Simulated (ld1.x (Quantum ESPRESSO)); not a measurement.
# A TM potential for Pm, from input to tests, part 2 of 2

Do these settings give a usable potential? It is generated, then checked for transferability, scattering, ghosts and hardness.

ld1.x (Quantum ESPRESSO) 7.5; PBEsol, scalar-relativistic. Step numbers count through all parts.

**3. Transferability test**

The input, Pm.test.in:

```
 &input
   title='Pm', zed=61., rel=1, dft='PBESOL', iswitch=2,
   config='[Xe] 4f5 5d0 6s2 6p0'
 /
 &test
   file_pseudo='Pm.UPF', nconf=8,
   configts(1)='4f5 5d0 6s2 6p0',
   configts(2)='4f5 5d0 6s1 6p0',
   configts(3)='4f5 5d0 6s0 6p0',
   configts(4)='4f4 5d0 6s0 6p0',
   configts(5)='4f4 5d1 6s2 6p0',
   configts(6)='4f5 5d1 6s1 6p0',
   configts(7)='4f5 5d0 6s0 6p2',
   configts(8)='4f5 5d1 6s0 6p0'
 /
```

On the command line:

```
$ ld1.x < Pm.test.in > Pm.test.out
```

Pm.test.out, the pseudopotential blocks, each with the warnings that came before it:

```text
     ---------------------- Testing the pseudopotential ----------------------

     Pm
     scalar relativistic calculation

     atomic number is 61.00   valence charge is  7.00
     dft =PBESOL   lsd =0 sic =0 latt =0  beta=0.20 tr2=1.0E-14
     mesh =1259 r(mesh) = 100.89962 xmin = -7.00 dx = 0.01250

     n l     nl             e AE (Ry)        e PS (Ry)    De AE-PS (Ry)
     4 3     4F   1( 5.00)       -0.16088       -0.16088        0.00000
     3 2     5D   1( 0.00)       -0.13369       -0.13369       -0.00000
     1 0     6S   1( 2.00)       -0.26167       -0.26167       -0.00000
     2 1     6P   1( 0.00)       -0.08849       -0.08849       -0.00000

     eps = 4.0E-15  iter = 16

     Etot =  -20033.942866 Ry,  -10016.971433 Ha, -272575.678672 eV
     Etotps =   -56.999609 Ry,     -28.499804 Ha,    -775.519187 eV

     Ekin =      95.732007 Ry,      47.866003 Ha,    1302.500309 eV
     Encl =     -42.236248 Ry,     -21.118124 Ha,    -574.653432 eV
     Ehrt =      26.645729 Ry,      13.322864 Ha,     362.533611 eV
     Ecxc =     -41.342177 Ry,     -20.671088 Ha,    -562.488967 eV
     (Ecc =     -29.635896 Ry,     -14.817948 Ha,    -403.216913 eV)
     Epseu=     -95.798920 Ry,     -47.899460 Ha,   -1303.410709 eV

     ---------------------- End of pseudopotential test ----------------------

     ---------------------- Testing the pseudopotential ----------------------

     Pm
     scalar relativistic calculation

     atomic number is 61.00   valence charge is  7.00
     dft =PBESOL   lsd =0 sic =0 latt =0  beta=0.20 tr2=1.0E-14
     mesh =1259 r(mesh) = 100.89962 xmin = -7.00 dx = 0.01250

     n l     nl             e AE (Ry)        e PS (Ry)    De AE-PS (Ry)
     4 3     4F   1( 5.00)       -0.60282       -0.60150       -0.00131
     3 2     5D   1( 0.00)       -0.53494       -0.53592        0.00098
     1 0     6S   1( 1.00)       -0.61061       -0.61179        0.00118
     2 1     6P   1( 0.00)       -0.38535       -0.38572        0.00037

     eps = 9.7E-15  iter = 11

     Etot =  -20033.509903 Ry,  -10016.754951 Ha, -272569.787911 eV
     Etotps =   -56.566150 Ry,     -28.283075 Ha,    -769.621678 eV
     dEtot_ae =       0.432963 Ry
     dEtot_ps =       0.433459 Ry,   Delta E=      -0.000496 Ry

     Ekin =      96.060626 Ry,      48.030313 Ha,    1306.971398 eV
     Encl =     -39.145996 Ry,     -19.572998 Ha,    -532.608414 eV
     Ehrt =      23.844285 Ry,      11.922142 Ha,     324.418024 eV
     Ecxc =     -41.079607 Ry,     -20.539804 Ha,    -558.916532 eV
     (Ecc =     -29.635896 Ry,     -14.817948 Ha,    -403.216913 eV)
     Epseu=     -96.245457 Ry,     -48.122729 Ha,   -1309.486153 eV

     ---------------------- End of pseudopotential test ----------------------

     ---------------------- Testing the pseudopotential ----------------------

     Pm
     scalar relativistic calculation

     atomic number is 61.00   valence charge is  7.00
     dft =PBESOL   lsd =0 sic =0 latt =0  beta=0.20 tr2=1.0E-14
     mesh =1259 r(mesh) = 100.89962 xmin = -7.00 dx = 0.01250

     n l     nl             e AE (Ry)        e PS (Ry)    De AE-PS (Ry)
     4 3     4F   1( 5.00)       -1.11842       -1.13204        0.01363  !
     3 2     5D   1( 0.00)       -0.99548       -1.00654        0.01105  !
     1 0     6S   1( 0.00)       -0.98657       -0.99810        0.01153  !
     2 1     6P   1( 0.00)       -0.70339       -0.71399        0.01061  !

     eps = 1.6E-17  iter =  7

     Etot =  -20032.713119 Ry,  -10016.356560 Ha, -272558.947124 eV
     Etotps =   -55.764327 Ry,     -27.882163 Ha,    -758.712315 eV
     dEtot_ae =       1.229746 Ry
     dEtot_ps =       1.235282 Ry,   Delta E=      -0.005536 Ry

     Ekin =      96.499908 Ry,      48.249954 Ha,    1312.948135 eV
     Encl =     -35.557640 Ry,     -17.778820 Ha,    -483.786335 eV
     Ehrt =      20.954152 Ry,      10.477076 Ha,     285.095759 eV
     Ecxc =     -40.788128 Ry,     -20.394064 Ha,    -554.950759 eV
     (Ecc =     -29.635896 Ry,     -14.817948 Ha,    -403.216913 eV)
     Epseu=     -96.872618 Ry,     -48.436309 Ha,   -1318.019115 eV

     ---------------------- End of pseudopotential test ----------------------

     Warning: n=4, l=3 expected 0 nodes, found 1
     ---------------------- Testing the pseudopotential ----------------------

     Pm
     scalar relativistic calculation

     atomic number is 61.00   valence charge is  7.00
     dft =PBESOL   lsd =0 sic =0 latt =0  beta=0.20 tr2=1.0E-14
     mesh =1259 r(mesh) = 100.89962 xmin = -7.00 dx = 0.01250

     n l     nl             e AE (Ry)        e PS (Ry)    De AE-PS (Ry)
     4 3     4F   1( 4.00)       -2.33017       -2.62424        0.29407  !
     3 2     5D   1( 0.00)       -1.78275       -1.87937        0.09663  !
     1 0     6S   1( 0.00)       -1.57768       -1.67595        0.09828  !
     2 1     6P   1( 0.00)       -1.21223       -1.29854        0.08630  !

     eps = 1.2E-17  iter =  7

     Etot =  -20031.005277 Ry,  -10015.502639 Ha, -272535.710750 eV
     Etotps =   -53.906311 Ry,     -26.953155 Ha,    -733.432722 eV
     dEtot_ae =       2.937588 Ry
     dEtot_ps =       3.093298 Ry,   Delta E=      -0.155710 Ry

     Ekin =      81.450904 Ry,      40.725452 Ha,    1108.195998 eV
     Encl =     -29.007098 Ry,     -14.503549 Ha,    -394.661679 eV
     Ehrt =      14.119866 Ry,       7.059933 Ha,     192.110568 eV
     Ecxc =     -38.817312 Ry,     -19.408656 Ha,    -528.136433 eV
     (Ecc =     -29.635896 Ry,     -14.817948 Ha,    -403.216913 eV)
     Epseu=     -81.652670 Ry,     -40.826335 Ha,   -1110.941175 eV

     ---------------------- End of pseudopotential test ----------------------

     ---------------------- Testing the pseudopotential ----------------------

     Pm
     scalar relativistic calculation

     atomic number is 61.00   valence charge is  7.00
     dft =PBESOL   lsd =0 sic =0 latt =0  beta=0.20 tr2=1.0E-14
     mesh =1259 r(mesh) = 100.89962 xmin = -7.00 dx = 0.01250

     n l     nl             e AE (Ry)        e PS (Ry)    De AE-PS (Ry)
     4 3     4F   1( 4.00)       -0.55250       -0.71045        0.15795  !
     3 2     5D   1( 1.00)       -0.20988       -0.22997        0.02009  !
     1 0     6S   1( 2.00)       -0.29074       -0.28708       -0.00366
     2 1     6P   1( 0.00)       -0.09722       -0.09815        0.00094

     eps = 9.3E-15  iter = 13

     Etot =  -20033.762463 Ry,  -10016.881231 Ha, -272573.224170 eV
     Etotps =   -56.751382 Ry,     -28.375691 Ha,    -772.141888 eV
     dEtot_ae =       0.180403 Ry
     dEtot_ps =       0.248227 Ry,   Delta E=      -0.067824 Ry

     Ekin =      82.449292 Ry,      41.224646 Ha,    1121.779768 eV
     Encl =     -40.560091 Ry,     -20.280046 Ha,    -551.848156 eV
     Ehrt =      24.020150 Ry,      12.010075 Ha,     326.810785 eV
     Ecxc =     -40.285956 Ry,     -20.142978 Ha,    -548.118357 eV
     (Ecc =     -29.635896 Ry,     -14.817948 Ha,    -403.216913 eV)
     Epseu=     -82.374776 Ry,     -41.187388 Ha,   -1120.765928 eV

     ---------------------- End of pseudopotential test ----------------------

     ---------------------- Testing the pseudopotential ----------------------

     Pm
     scalar relativistic calculation

     atomic number is 61.00   valence charge is  7.00
     dft =PBESOL   lsd =0 sic =0 latt =0  beta=0.20 tr2=1.0E-14
     mesh =1259 r(mesh) = 100.89962 xmin = -7.00 dx = 0.01250

     n l     nl             e AE (Ry)        e PS (Ry)    De AE-PS (Ry)
     4 3     4F   1( 5.00)       -0.08307       -0.06630       -0.01677  !
     3 2     5D   1( 1.00)       -0.08883       -0.08775       -0.00108
     1 0     6S   1( 1.00)       -0.23271       -0.23438        0.00167
     2 1     6P   1( 0.00)       -0.07536       -0.07680        0.00144

     eps = 3.8E-15  iter = 11

     Etot =  -20033.806097 Ry,  -10016.903048 Ha, -272573.817836 eV
     Etotps =   -56.861143 Ry,     -28.430572 Ha,    -773.635267 eV
     dEtot_ae =       0.136769 Ry
     dEtot_ps =       0.138466 Ry,   Delta E=      -0.001697 Ry

     Ekin =      95.892527 Ry,      47.946264 Ha,    1304.684299 eV
     Encl =     -42.453814 Ry,     -21.226907 Ha,    -577.613562 eV
     Ehrt =      27.168495 Ry,      13.584248 Ha,     369.646207 eV
     Ecxc =     -41.454354 Ry,     -20.727177 Ha,    -564.015221 eV
     (Ecc =     -29.635896 Ry,     -14.817948 Ha,    -403.216913 eV)
     Epseu=     -96.013998 Ry,     -48.006999 Ha,   -1306.336991 eV

     ---------------------- End of pseudopotential test ----------------------

     ---------------------- Testing the pseudopotential ----------------------

     Pm
     scalar relativistic calculation

     atomic number is 61.00   valence charge is  7.00
     dft =PBESOL   lsd =0 sic =0 latt =0  beta=0.20 tr2=1.0E-14
     mesh =1259 r(mesh) = 100.89962 xmin = -7.00 dx = 0.01250

     n l     nl             e AE (Ry)        e PS (Ry)    De AE-PS (Ry)
     4 3     4F   1( 5.00)       -0.33564       -0.32795       -0.00769  !
     3 2     5D   1( 0.00)       -0.26439       -0.26678        0.00239
     1 0     6S   1( 0.00)       -0.35248       -0.35435        0.00187
     2 1     6P   1( 2.00)       -0.16416       -0.16404       -0.00012

     eps = 9.5E-15  iter = 10

     Etot =  -20033.581779 Ry,  -10016.790890 Ha, -272570.765842 eV
     Etotps =   -56.636537 Ry,     -28.318269 Ha,    -770.579346 eV
     dEtot_ae =       0.361086 Ry
     dEtot_ps =       0.363072 Ry,   Delta E=      -0.001985 Ry

     Ekin =      96.374592 Ry,      48.187296 Ha,    1311.243126 eV
     Encl =     -41.078121 Ry,     -20.539060 Ha,    -558.896306 eV
     Ehrt =      25.628718 Ry,      12.814359 Ha,     348.696475 eV
     Ecxc =     -41.243434 Ry,     -20.621717 Ha,    -561.145507 eV
     (Ecc =     -29.635896 Ry,     -14.817948 Ha,    -403.216913 eV)
     Epseu=     -96.318293 Ry,     -48.159146 Ha,   -1310.477134 eV

     ---------------------- End of pseudopotential test ----------------------

     ---------------------- Testing the pseudopotential ----------------------

     Pm
     scalar relativistic calculation

     atomic number is 61.00   valence charge is  7.00
     dft =PBESOL   lsd =0 sic =0 latt =0  beta=0.20 tr2=1.0E-14
     mesh =1259 r(mesh) = 100.89962 xmin = -7.00 dx = 0.01250

     n l     nl             e AE (Ry)        e PS (Ry)    De AE-PS (Ry)
     4 3     4F   1( 5.00)       -0.47138       -0.44214       -0.02924  !
     3 2     5D   1( 1.00)       -0.44339       -0.43996       -0.00343
     1 0     6S   1( 0.00)       -0.54321       -0.54526        0.00204
     2 1     6P   1( 0.00)       -0.33391       -0.33542        0.00152

     eps = 5.3E-15  iter = 13

     Etot =  -20033.421830 Ry,  -10016.710915 Ha, -272568.589618 eV
     Etotps =   -56.474930 Ry,     -28.237465 Ha,    -768.380572 eV
     dEtot_ae =       0.521036 Ry
     dEtot_ps =       0.524679 Ry,   Delta E=      -0.003643 Ry

     Ekin =      96.454065 Ry,      48.227032 Ha,    1312.324402 eV
     Encl =     -39.599540 Ry,     -19.799770 Ha,    -538.779193 eV
     Ehrt =      24.718644 Ry,      12.359322 Ha,     336.314288 eV
     Ecxc =     -41.295988 Ry,     -20.647994 Ha,    -561.860541 eV
     (Ecc =     -29.635896 Ry,     -14.817948 Ha,    -403.216913 eV)
     Epseu=     -96.752111 Ry,     -48.376055 Ha,   -1316.379529 eV

     ---------------------- End of pseudopotential test ----------------------
```

Energies count from the reference configuration 4f5 5d0 6s2 6p0; the error is all-electron less pseudo. A star marks tests that logged a warning.

| valence configuration | charge | ΔE all-electron (eV) | error AE − PS (meV) |
| --- | --- | --- | --- |
| 4f5 5d0 6s1 6p0 | +1 | 5.891 | -6.7 |
| 4f5 5d0 6s0 6p0 | +2 | 16.732 | -75 |
| 4f4 5d0 6s0 6p0 * | +3 | 39.968 | -2119 |
| 4f4 5d1 6s2 6p0 | 0 | 2.455 | -923 |
| 4f5 5d1 6s1 6p0 | 0 | 1.861 | -23 |
| 4f5 5d0 6s0 6p2 | 0 | 4.913 | -27 |
| 4f5 5d1 6s0 6p0 | +1 | 7.089 | -50 |

**4. Scattering by logarithmic derivatives**

Taken from the files of the generation run. The phase is arctan(r·u′/u) with u = r·R, unwrapped, with energies in Ry. A pole is an energy at which the radial function vanishes at the test radius. The pseudo phase is shifted by a multiple of π to meet the all-electron one at the reference energy. Levels narrower than the energy grid can be missing from the poles. The last column is the largest difference on the grid between −1 and +1 Ry.

```tsv
channel	radius (bohr)	reference (Ry)	poles AE	poles PS	window around the reference with phases within 0.05 rad (Ry)	largest difference near zero (rad)
s	3.31	-0.26	1.74	1.09, 3.40	below 0.2	0.085
p	3.31	-0.09	-1.57, 2.80	2.06	-1.2 to 0.3	0.272
d	3.31	-0.13	0.44, 4.71	0.48	below 1.1	0.034
f	3.31	-0.16	-0.13, 2.77	-0.13	-0.2 to 0.1	0.314
```

Phases (rad) along the scan:

| E (Ry) | f AE | f PS | s AE | s PS |
| --- | --- | --- | --- | --- |
| -2.00 | 1.381 | 1.385 | 1.328 | 1.314 |
| -1.52 | 1.359 | 1.367 | 1.274 | 1.262 |
| -1.04 | 1.329 | 1.341 | 1.176 | 1.166 |
| -0.56 | 1.271 | 1.293 | 0.934 | 0.929 |
| -0.08 | -1.739 | -1.712 | -0.027 | -0.037 |
| 0.40 | -1.980 | -1.890 | -1.123 | -1.181 |
| 0.88 | -2.325 | -2.010 | -1.403 | -1.488 |
| 1.36 | -3.636 | -2.258 | -1.516 | -1.687 |
| 1.84 | -4.412 | -2.963 | -1.583 | -2.666 |
| 2.32 | -4.617 | -3.965 | -1.636 | -4.467 |
| 2.80 | -4.718 | -4.358 | -1.689 | -4.629 |
| 3.28 | -4.795 | -4.514 | -1.759 | -4.699 |
| 3.76 | -4.886 | -4.596 | -1.883 | -4.750 |
| 4.24 | -5.063 | -4.649 | -2.236 | -4.803 |
| 4.72 | -5.867 | -4.687 | -3.621 | -4.881 |

**5. Plane-wave convergence, by spherical Bessel functions**

This step uses the generator's waves and projectors in a separate script. Basis: spherical Bessel functions vanishing at 20 bohr, q² up to the cutoff; potential fixed at the reference.

All-electron valence levels (Ry): 6p -0.0885, 5d -0.1337, 4f -0.1609, 6s -0.2617. The lowest levels of each channel (Ry) by cutoff; the last column sums, over occupied levels, occupation times the distance from the level at 400 Ry. A positive value at high cutoff is not a bound level.

| cutoff (Ry) | p #1 | p #2 | d #1 | f #1 | s #1 | Σ f·Δε (mRy) |
| --- | --- | --- | --- | --- | --- | --- |
| 8 | -0.6589 | -0.0175 | -0.1030 | 0.0924 | -0.2608 | 1268.2 |
| 15 | -2.7869 | -0.0826 | -0.1329 | 0.0924 | -0.2613 | 1267.1 |
| 25 | -3.4666 | -0.0877 | -0.1337 | 0.0924 | -0.2616 | 1266.6 |
| 35 | -3.5551 | -0.0884 | -0.1337 | 0.0924 | -0.2616 | 1266.5 |
| 50 | -3.5599 | -0.0884 | -0.1337 | 0.0924 | -0.2617 | 1266.4 |
| 70 | -3.5603 | -0.0884 | -0.1337 | 0.0923 | -0.2617 | 1265.9 |
| 100 | -3.5612 | -0.0884 | -0.1337 | -0.1164 | -0.2617 | 222.3 |
| 120 | -3.5612 | -0.0884 | -0.1337 | -0.1555 | -0.2617 | 26.8 |
| 140 | -3.5612 | -0.0884 | -0.1337 | -0.1602 | -0.2617 | 3.4 |
| 180 | -3.5612 | -0.0884 | -0.1337 | -0.1606 | -0.2617 | 1.4 |
| 200 | -3.5612 | -0.0884 | -0.1337 | -0.1607 | -0.2617 | 0.7 |
| 260 | -3.5612 | -0.0884 | -0.1337 | -0.1609 | -0.2617 | 0.0 |
| 400 | -3.5612 | -0.0884 | -0.1337 | -0.1609 | -0.2617 | 0.0 |

The sum stays within 10 mRy from 140 Ry and within 1 mRy from 200 Ry. The sum leaves out empty levels, which can need more. Ghost test: ghost state, bound below the all-electron valence or empty levels of the same l: p at -48.5 eV.

**6. Summary of results**

This closing draws on all 2 parts.

```
                                                quantity                                                        value
               cutoffs for 10 and 1 mRy, occupied levels                                            140 Ry and 200 Ry
                                            bound ghosts                                               p at -48.45 eV
                            largest test error (AE − PS)  -2119 meV, for 4f4 5d0 6s0 6p0 (this test logged a warning)
largest phase difference near zero energy, channels read                                                    0.314 rad
```

A bound ghost (p) makes it unfit for use: electrons can fall into a state that the atom doesn't have. The worst unpolarised test, 4f4 5d0 6s0 6p0, is off by 2119 meV on 40.0 eV; by total energies transferability rates as poor. By its cutoff, 140 Ry for the looser tolerance, it is very hard. The slowest occupied level is 4f: taken alone it needs 140 Ry to come within 1 mRy, against 8 Ry for 6s. Near zero energy the largest phase difference among the channels read is 0.31 rad, in the f channel. These are tests on the free atom; a crystal test is still owed.

The run behind this needed 2 s of wall time on one thread of Arm Neoverse V1. The machine was shared, so the time is rough.
